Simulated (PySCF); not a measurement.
# C2H9BN: the cost of one run

Programs: PySCF 2.14.0, with density-fitted response routines of our own. Each step states its level of theory. These are calculated values for one molecule in the gas phase, unless marked as measured. Atoms count from 0, in the outputs and in this text.

## Step 1: The molecule as given

13 atoms, charge 1, multiplicity 1; geometry from: GFN2-xTB. The atoms were then displaced at random by about 0.01 Å, so the start is not that level's minimum.

Bonds of the start (Å): C0–B1 1.52, B1–C2 1.53, B1–N3 1.53, C0–H4 1.09, C0–H5 1.10, C0–H6 1.10, C2–H7 1.11, C2–H8 1.09, C2–H9 1.09, N3–H10 1.07, N3–H11 1.02, N3–H12 0.99.

## Step 2: Optimising the geometry at PBE0-D3(BJ)/def2-SVP

The job: settings as JSON, then the geometry in Å.

```
{"job": {"xc": "PBE0", "basis": "def2-SVP", "d3": "d3bj", "grid": 1, "shake": 0.01, "kind": "geom"}, "charge": 1, "multiplicity": 1}
C     -0.665190     1.380550     0.002060
B      0.030300     0.032370    -0.016630
C      1.531320    -0.236880     0.118490
N     -0.848940    -1.207920    -0.163050
H     -0.948850     1.665450     1.015260
H     -0.069220     2.231170    -0.355630
H     -1.612270     1.428710    -0.556030
H      1.900900     0.025200     1.130820
H      2.148720     0.420230    -0.490950
H      1.858620    -1.262820    -0.046180
H     -1.824020    -1.053880     0.240600
H     -0.991880    -1.404580    -1.152520
H     -0.503660    -2.034480     0.263450
```

On the command line:

```bash
$ OMP_NUM_THREADS=1 python probes_run.py task.json out
```

This one command runs all jobs of the session in turn.

Q: Estimate the wall time and peak memory of this first job on 1 thread of Arm Neoverse V2, shared host.

About 17 s, with a peak of 0.41 GiB.
